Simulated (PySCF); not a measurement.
# Ways to converge the SCF of GaSi (quartet), part 3 of 4

PySCF 2.14.0; each run moves one setting of the base script, with the edits that it forces. Earlier steps stand in the parts before.

### 5 Second-order solver on

Run 3 changes second-order solver: off → on.

input.py reads:

```python
from pyscf import gto, scf, mcscf

mol = gto.M(
    atom='Ga 0 0 0; Si 0 0 2.204',
    basis='cc-pvdz',
    charge=0,
    spin=3,
    symmetry=True,
    verbose=4,
)
mf = scf.ROHF(mol)
mf = mf.newton()
mf.kernel()
mc = mcscf.CASSCF(mf, 5, 3)
mc.kernel()
mc.analyze()
mf.dip_moment()
print('orbital energies (hartree):', mf.mo_energy[..., max(0, mol.nelec[1]-3):mol.nelec[0]+3].round(4))
```

The run is started by

```console
$ python input.py
```

The log of the run:

```text
PySCF version 2.14.0

[INPUT] verbose = 4
[INPUT] num. atoms = 2
[INPUT] num. electrons = 45
[INPUT] charge = 0
[INPUT] spin (= nelec alpha-beta = 2S) = 3
[INPUT] symmetry True subgroup None
[INPUT] Mole.unit = angstrom
[INPUT] Symbol           X                Y                Z      unit          X                Y                Z       unit  Magmom
[INPUT]  1 Ga     0.000000000000   0.000000000000   0.000000000000 AA    0.000000000000   0.000000000000   0.000000000000 Bohr   0.0
[INPUT]  2 Si     0.000000000000   0.000000000000   2.204000000000 AA    0.000000000000   0.000000000000   4.164956378541 Bohr   0.0

nuclear repulsion = 104.202772023267
point group symmetry = Coov
symmetry origin: [0.         0.         1.29576421]
symmetry axis x: [1. 0. 0.]
symmetry axis y: [0. 1. 0.]
symmetry axis z: [0. 0. 1.]
num. orbitals of irrep A1 = 19
num. orbitals of irrep E1x = 10
num. orbitals of irrep E1y = 10
num. orbitals of irrep E2x = 3
num. orbitals of irrep E2y = 3
number of shells = 11
number of NR pGTOs = 118
number of NR cGTOs = 45
basis = cc-pvdz
ecp = {}
Freeze 0 electrons in irreps []
    45 free electrons in irreps A1 E1x E1y E2x E2y

******** <class 'pyscf.soscf.newton_ah.SecondOrderSymAdaptedROHF'> ********
method = SecondOrderSymAdaptedROHF
initial guess = minao
damping factor = 0
level_shift factor = 0
DIIS = <class 'pyscf.scf.diis.CDIIS'>
diis_start_cycle = 1
diis_space = 8
diis_damp = 0
SCF conv_tol = 1e-09
SCF conv_tol_grad = None
SCF max_cycles = 50
direct_scf = True
direct_scf_tol = 1e-13
num. doubly occ = 21  num. singly occ = 3
******** <class 'pyscf.scf.hf_symm.SymAdaptedROHF'> Newton solver flags ********
SCF tol = 1e-09
conv_tol_grad = None
max. SCF cycles = 50
direct_scf = True
direct_scf_tol = 1e-13
max_cycle_inner = 12
max_stepsize = 0.05
ah_start_tol = 1e+09
ah_level_shift = 0
ah_conv_tol = 1e-12
ah_lindep = 1e-14
ah_start_cycle = 1
ah_max_cycle = 40
ah_grad_trust_region = 2.5
kf_interval = 4
kf_trust_region = 5
canonicalization = True
Set conv_tol_grad to 3.16228e-05
HOMO (A1) = -0.0739647550833853  LUMO (E1y) = 0.0577433341887058
Initial guess E= -2212.06796140101  |g|= 0.0991395
macro= 0  E= -2212.08165361174  delta_E= -0.0136922  |g|= 0.00970688  3 KF 10 JK
macro= 1  E= -2212.08167061274  delta_E= -1.7001e-05  |g|= 7.92577e-05  3 KF 12 JK
macro= 2  E= -2212.08167061334  delta_E= -5.96174e-10  |g|= 1.27159e-05  1 KF 3 JK
Canonicalize SCF orbitals
macro X = 3  E=-2212.08167061334  |g|= 1.27159e-05  total 8 KF 29 JK
converged SCF energy = -2212.08167061334

******** <class 'pyscf.mcscf.mc1step_symm.SymAdaptedCASSCF'> ********
CAS (3e+0e, 5o), ncore = 21, nvir = 19
max_cycle_macro = 50
max_cycle_micro = 4
conv_tol = 1e-07
conv_tol_grad = None
orbital rotation max_stepsize = 0.02
orbital rotation threshold for CI restart = 0.01
augmented hessian ah_max_cycle = 30
augmented hessian ah_conv_tol = 1e-12
augmented hessian ah_linear dependence = 1e-14
augmented hessian ah_level shift = 1e-08
augmented hessian ah_start_tol = 2.5
augmented hessian ah_start_cycle = 3
augmented hessian ah_grad_trust_region = 3
kf_trust_region = 3
kf_interval = 4
ci_response_space = 4
ci_grad_trust_region = 3
with_dep4 0
natorb = False
canonicalization = True
sorting_mo_energy = False
ao2mo_level = 2
internal_rotation = False
******** <class 'pyscf.fci.direct_spin1_symm.FCISolver'> ********
max. cycles = 50
conv_tol = 1e-08
davidson only = False
linear dependence = 1e-12
level shift = 0.001
max iter space = 12
nroots = 1
pspace_size = 400
spin = None
CI wfn symmetry = None
Symmetries of active orbitals: A1 E1x E1y E1x E1y
Active space CI wfn symmetry = A2
CASCI E = -2212.08345339163  S^2 = 3.7500000
Set conv_tol_grad to 0.000316228
macro iter   1 ( 21 JK    4 micro), CASSCF E = -2212.08575034017  dE = -2.29694853e-03  S^2 = 3.7500000
               |grad[o]|=0.00535  |grad[c]|=0.0034  |ddm|=0.0155  |maxRot[o]|=0.313
macro iter   2 ( 12 JK    4 micro), CASSCF E = -2212.08593597795  dE = -1.85637785e-04  S^2 = 3.7500000
               |grad[o]|=0.00468  |grad[c]|=0.000544  |ddm|=0.0123  |maxRot[o]|=0.0687
macro iter   3 (  9 JK    4 micro), CASSCF E = -2212.08593714060  dE = -1.16265301e-06  S^2 = 3.7500000
               |grad[o]|=0.000532  |grad[c]|=0.000102  |ddm|=0.00263  |maxRot[o]|=0.00324
macro iter   4 (  3 JK    1 micro), CASSCF E = -2212.08593715598  dE = -1.53718247e-08  S^2 = 3.7500000
               |grad[o]|=7.59e-05  |grad[c]|=3.65e-05  |ddm|=0.000187  |maxRot[o]|=0.000228
1-step CASSCF converged in   4 macro ( 45 JK  13 micro) steps
CASSCF canonicalization
Density matrix diagonal elements [1.        0.9884909 0.9884909 0.0115091 0.0115091]
CASSCF energy = -2212.08593715598
CASCI E = -2212.08593715598  E(CI) = -1.66241209085365  S^2 = 3.7500000
Natural occ [1.         0.98912083 0.98912083 0.01087917 0.01087917]
Natural orbital (expansion on meta-Lowdin AOs) in CAS space
               #1        #2        #3        #4        #5
0 Ga 1s         -0.00051   0.00000   0.00000   0.00000   0.00000
0 Ga 2s         -0.00327   0.00000  -0.00000   0.00000  -0.00000
0 Ga 3s          0.01880  -0.00000  -0.00000  -0.00000  -0.00000
0 Ga 4s          0.31104   0.00000  -0.00000   0.00000   0.00000
0 Ga 5s          0.10218   0.00000   0.00000   0.00000   0.00000
0 Ga 2px         0.00000   0.00021  -0.00000   0.00048  -0.00000
0 Ga 2py         0.00000   0.00000   0.00021   0.00000   0.00048
0 Ga 2pz        -0.00057   0.00000  -0.00000   0.00000  -0.00000
0 Ga 3px         0.00000  -0.00353  -0.00000  -0.00429  -0.00000
0 Ga 3py         0.00000  -0.00000  -0.00353  -0.00000  -0.00429
0 Ga 3pz         0.00415  -0.00000  -0.00000  -0.00000  -0.00000
0 Ga 4px         0.00000   0.51767  -0.00000   0.80639   0.00000
0 Ga 4py        -0.00000  -0.00000   0.51767   0.00000   0.80639
0 Ga 4pz        -0.62853   0.00000   0.00000  -0.00000   0.00000
0 Ga 5px        -0.00000  -0.00495  -0.00000   0.01561   0.00000
0 Ga 5py        -0.00000  -0.00000  -0.00495   0.00000   0.01561
0 Ga 5pz         0.05257   0.00000   0.00000   0.00000   0.00000
0 Ga 3dxy       -0.00000   0.00000   0.00000   0.00000   0.00000
0 Ga 3dyz       -0.00000   0.00000  -0.00463   0.00000   0.00108
0 Ga 3dz^2       0.01318   0.00000  -0.00000   0.00000  -0.00000
0 Ga 3dxz        0.00000  -0.00463   0.00000   0.00108  -0.00000
0 Ga 3dx2-y2     0.00000   0.00000   0.00000   0.00000   0.00000
0 Ga 4dxy        0.00000   0.00000   0.00000   0.00000   0.00000
0 Ga 4dyz       -0.00000  -0.00000   0.08049   0.00000   0.16624
0 Ga 4dz^2      -0.04756   0.00000   0.00000   0.00000   0.00000
0 Ga 4dxz       -0.00000   0.08049  -0.00000   0.16624   0.00000
0 Ga 4dx2-y2     0.00000   0.00000   0.00000   0.00000   0.00000
1 Si 1s         -0.00010   0.00000  -0.00000   0.00000  -0.00000
1 Si 2s          0.00140  -0.00000   0.00000  -0.00000   0.00000
1 Si 3s          0.15919  -0.00000  -0.00000  -0.00000  -0.00000
1 Si 4s          0.07421  -0.00000  -0.00000  -0.00000  -0.00000
1 Si 2px        -0.00000  -0.00158   0.00000   0.00085   0.00000
1 Si 2py         0.00000   0.00000  -0.00158   0.00000   0.00085
1 Si 2pz        -0.00112  -0.00000  -0.00000  -0.00000  -0.00000
1 Si 3px         0.00000   0.84743   0.00000  -0.52768  -0.00000
1 Si 3py         0.00000   0.00000   0.84743  -0.00000  -0.52768
1 Si 3pz         0.67661   0.00000   0.00000   0.00000   0.00000
1 Si 4px        -0.00000   0.02772   0.00000   0.13931  -0.00000
1 Si 4py         0.00000   0.00000   0.02772  -0.00000   0.13931
1 Si 4pz        -0.00244   0.00000   0.00000   0.00000   0.00000
1 Si 3dxy        0.00000   0.00000   0.00000   0.00000   0.00000
1 Si 3dyz       -0.00000  -0.00000  -0.08104   0.00000  -0.15487
1 Si 3dz^2      -0.05936  -0.00000  -0.00000  -0.00000  -0.00000
1 Si 3dxz        0.00000  -0.08104  -0.00000  -0.15487   0.00000
1 Si 3dx2-y2    -0.00000   0.00000   0.00000   0.00000   0.00000
<mo_coeff-mcscf|mo_coeff-hf>  1      1        1.00000000
<mo_coeff-mcscf|mo_coeff-hf>  2      2        1.00000000
<mo_coeff-mcscf|mo_coeff-hf>  3      3        1.00000000
<mo_coeff-mcscf|mo_coeff-hf>  4      4        1.00000000
<mo_coeff-mcscf|mo_coeff-hf>  5      5        1.00000000
<mo_coeff-mcscf|mo_coeff-hf>  6      6        1.00000000
<mo_coeff-mcscf|mo_coeff-hf>  7      7        0.99999984
<mo_coeff-mcscf|mo_coeff-hf>  8      8        0.99999989
<mo_coeff-mcscf|mo_coeff-hf>  9      9        0.99999996
<mo_coeff-mcscf|mo_coeff-hf>  10     10       0.99999996
<mo_coeff-mcscf|mo_coeff-hf>  11     11       0.99999979
<mo_coeff-mcscf|mo_coeff-hf>  12     12       0.99999988
<mo_coeff-mcscf|mo_coeff-hf>  13     13       0.99999999
<mo_coeff-mcscf|mo_coeff-hf>  14     14       0.99999999
<mo_coeff-mcscf|mo_coeff-hf>  15     15       0.99999999
<mo_coeff-mcscf|mo_coeff-hf>  16     16       0.99999999
<mo_coeff-mcscf|mo_coeff-hf>  17     17       0.99999973
<mo_coeff-mcscf|mo_coeff-hf>  18     18       0.99999985
<mo_coeff-mcscf|mo_coeff-hf>  19     19       0.99999985
<mo_coeff-mcscf|mo_coeff-hf>  20     20       0.99999567
<mo_coeff-mcscf|mo_coeff-hf>  21     21       0.99942751
<mo_coeff-mcscf|mo_coeff-hf>  22     22       0.99942729
<mo_coeff-mcscf|mo_coeff-hf>  23     23       0.99992782
<mo_coeff-mcscf|mo_coeff-hf>  24     24       0.99992782
<mo_coeff-mcscf|mo_coeff-hf>  25     25       0.89934538
<mo_coeff-mcscf|mo_coeff-hf>  26     26       0.89934538
<mo_coeff-mcscf|mo_coeff-hf>  27     27       0.99999510
<mo_coeff-mcscf|mo_coeff-hf>  28     28       0.99996689
<mo_coeff-mcscf|mo_coeff-hf>  29     29       0.94212338
<mo_coeff-mcscf|mo_coeff-hf>  30     30       0.94212338
<mo_coeff-mcscf|mo_coeff-hf>  31     31       0.99995892
<mo_coeff-mcscf|mo_coeff-hf>  32     32       0.99995915
<mo_coeff-mcscf|mo_coeff-hf>  33     33       0.99995915
<mo_coeff-mcscf|mo_coeff-hf>  34     34       0.99997629
<mo_coeff-mcscf|mo_coeff-hf>  35     35       0.87324234
<mo_coeff-mcscf|mo_coeff-hf>  35     37      -0.42454953
<mo_coeff-mcscf|mo_coeff-hf>  36     36       0.87324234
<mo_coeff-mcscf|mo_coeff-hf>  36     38      -0.42454953
<mo_coeff-mcscf|mo_coeff-hf>  37     35       0.48416140
<mo_coeff-mcscf|mo_coeff-hf>  37     37       0.81097104
<mo_coeff-mcscf|mo_coeff-hf>  38     36       0.48416140
<mo_coeff-mcscf|mo_coeff-hf>  38     38       0.81097104
<mo_coeff-mcscf|mo_coeff-hf>  39     39       0.99998193
<mo_coeff-mcscf|mo_coeff-hf>  40     40       0.99995915
<mo_coeff-mcscf|mo_coeff-hf>  41     41       0.99995915
<mo_coeff-mcscf|mo_coeff-hf>  42     42       0.99999206
<mo_coeff-mcscf|mo_coeff-hf>  43     43       0.99990350
<mo_coeff-mcscf|mo_coeff-hf>  44     44       0.99990350
<mo_coeff-mcscf|mo_coeff-hf>  45     45       0.99999701
** Largest CI components **
  [alpha occ-orbitals] [beta occ-orbitals]            CI coefficient
  [0 1 2]              []                             -0.993837943867
  [0 3 4]              []                              0.103595666937
 ** Mulliken pop on meta-lowdin orthogonal AOs  **
 ** Mulliken pop  **
pop of  0 Ga 1s           2.00000
pop of  0 Ga 2s           1.99997
pop of  0 Ga 3s           1.99926
pop of  0 Ga 4s           1.64549
pop of  0 Ga 5s           0.01167
pop of  0 Ga 2px          2.00000
pop of  0 Ga 2py          2.00000
pop of  0 Ga 2pz          2.00000
pop of  0 Ga 3px          1.99994
pop of  0 Ga 3py          1.99994
pop of  0 Ga 3pz          1.99996
pop of  0 Ga 4px          0.27221
pop of  0 Ga 4py          0.27221
pop of  0 Ga 4pz          0.70435
pop of  0 Ga 5px          0.00005
pop of  0 Ga 5py          0.00005
pop of  0 Ga 5pz          0.00709
pop of  0 Ga 3dxy         1.99993
pop of  0 Ga 3dyz         1.99986
pop of  0 Ga 3dz^2        1.99950
pop of  0 Ga 3dxz         1.99986
pop of  0 Ga 3dx2-y2      1.99993
pop of  0 Ga 4dxy         0.00006
pop of  0 Ga 4dyz         0.00674
pop of  0 Ga 4dz^2        0.00462
pop of  0 Ga 4dxz         0.00674
pop of  0 Ga 4dx2-y2      0.00006
pop of  1 Si 1s           2.00000
pop of  1 Si 2s           1.99997
pop of  1 Si 3s           1.68581
pop of  1 Si 4s           0.00721
pop of  1 Si 2px          1.99999
pop of  1 Si 2py          1.99999
pop of  1 Si 2pz          1.99999
pop of  1 Si 3px          0.71340
pop of  1 Si 3py          0.71340
pop of  1 Si 3pz          0.92457
pop of  1 Si 4px          0.00098
pop of  1 Si 4py          0.00098
pop of  1 Si 4pz          0.00182
pop of  1 Si 3dxy         0.00000
pop of  1 Si 3dyz         0.00683
pop of  1 Si 3dz^2        0.00872
pop of  1 Si 3dxz         0.00683
pop of  1 Si 3dx2-y2      0.00000
 ** Mulliken atomic charges  **
charge of    0Ga =      0.07050
charge of    1Si =     -0.07050
Mulliken spin population analysis on meta-Lowdin AOs:
 ** Mulliken pop on meta-lowdin orthogonal AOs  **
 ** Mulliken pop  **
pop of  0 Ga 1s           0.00000
pop of  0 Ga 2s           0.00001
pop of  0 Ga 3s           0.00035
pop of  0 Ga 4s           0.09675
pop of  0 Ga 5s           0.01044
pop of  0 Ga 2px          0.00000
pop of  0 Ga 2py          0.00000
pop of  0 Ga 2pz          0.00000
pop of  0 Ga 3px          0.00001
pop of  0 Ga 3py          0.00001
pop of  0 Ga 3pz          0.00002
pop of  0 Ga 4px          0.27214
pop of  0 Ga 4py          0.27214
pop of  0 Ga 4pz          0.39504
pop of  0 Ga 5px          0.00003
pop of  0 Ga 5py          0.00003
pop of  0 Ga 5pz          0.00276
pop of  0 Ga 3dxy         0.00000
pop of  0 Ga 3dyz         0.00002
pop of  0 Ga 3dz^2        0.00017
pop of  0 Ga 3dxz         0.00002
pop of  0 Ga 3dx2-y2      0.00000
pop of  0 Ga 4dxy         0.00000
pop of  0 Ga 4dyz         0.00671
pop of  0 Ga 4dz^2        0.00226
pop of  0 Ga 4dxz         0.00671
pop of  0 Ga 4dx2-y2      0.00000
pop of  1 Si 1s           0.00000
pop of  1 Si 2s           0.00000
pop of  1 Si 3s           0.02534
pop of  1 Si 4s           0.00551
pop of  1 Si 2px          0.00000
pop of  1 Si 2py          0.00000
pop of  1 Si 2pz          0.00000
pop of  1 Si 3px          0.71336
pop of  1 Si 3py          0.71336
pop of  1 Si 3pz          0.45781
pop of  1 Si 4px          0.00097
pop of  1 Si 4py          0.00097
pop of  1 Si 4pz          0.00001
pop of  1 Si 3dxy         0.00000
pop of  1 Si 3dyz         0.00676
pop of  1 Si 3dz^2        0.00352
pop of  1 Si 3dxz         0.00676
pop of  1 Si 3dx2-y2      0.00000
 ** Mulliken atomic charges  **
charge of    0Ga =     29.93436
charge of    1Si =     12.06564
spop of 0 Ga 1s         0.00000
spop of 0 Ga 2s         0.00001
spop of 0 Ga 3s         0.00035
spop of 0 Ga 4s         0.09675
spop of 0 Ga 5s         0.01044
spop of 0 Ga 2px        0.00000
spop of 0 Ga 2py        0.00000
spop of 0 Ga 2pz        0.00000
spop of 0 Ga 3px        0.00001
spop of 0 Ga 3py        0.00001
spop of 0 Ga 3pz        0.00002
spop of 0 Ga 4px        0.27214
spop of 0 Ga 4py        0.27214
spop of 0 Ga 4pz        0.39504
spop of 0 Ga 5px        0.00003
spop of 0 Ga 5py        0.00003
spop of 0 Ga 5pz        0.00276
spop of 0 Ga 3dxy       0.00000
spop of 0 Ga 3dyz       0.00002
spop of 0 Ga 3dz^2      0.00017
spop of 0 Ga 3dxz       0.00002
spop of 0 Ga 3dx2-y2    0.00000
spop of 0 Ga 4dxy       0.00000
spop of 0 Ga 4dyz       0.00671
spop of 0 Ga 4dz^2      0.00226
spop of 0 Ga 4dxz       0.00671
spop of 0 Ga 4dx2-y2    0.00000
spop of 1 Si 1s         0.00000
spop of 1 Si 2s         0.00000
spop of 1 Si 3s         0.02534
spop of 1 Si 4s         0.00551
spop of 1 Si 2px        0.00000
spop of 1 Si 2py        0.00000
spop of 1 Si 2pz        0.00000
spop of 1 Si 3px        0.71336
spop of 1 Si 3py        0.71336
spop of 1 Si 3pz        0.45781
spop of 1 Si 4px        0.00097
spop of 1 Si 4py        0.00097
spop of 1 Si 4pz        0.00001
spop of 1 Si 3dxy       0.00000
spop of 1 Si 3dyz       0.00676
spop of 1 Si 3dz^2      0.00352
spop of 1 Si 3dxz       0.00676
spop of 1 Si 3dx2-y2    0.00000
Mulliken atomic spins:
spin of  0Ga =      1.06564
spin of  1Si =      1.93436
Dipole moment(X, Y, Z, Debye):  0.00000,  0.00000, -1.16578
orbital energies (hartree): [-1.2233 -0.6225 -0.3897 -0.1355 -0.1325 -0.1325  0.0709  0.0709  0.1573]
```

It took 2.2 s on 1 thread, shared host.

Outcome: E(SCF) = -2212.081671 Eh (no change), 3 macro-iterations, E(CAS) − E(SCF) = -0.00427 Eh, μ = 1.17 D (of the SCF density).

Natural occupations of the active orbitals: 1.00, 0.99, 0.99, 0.01, 0.01. All lie within 0.1 of a whole number.

(Continued in part 4 of 4.)
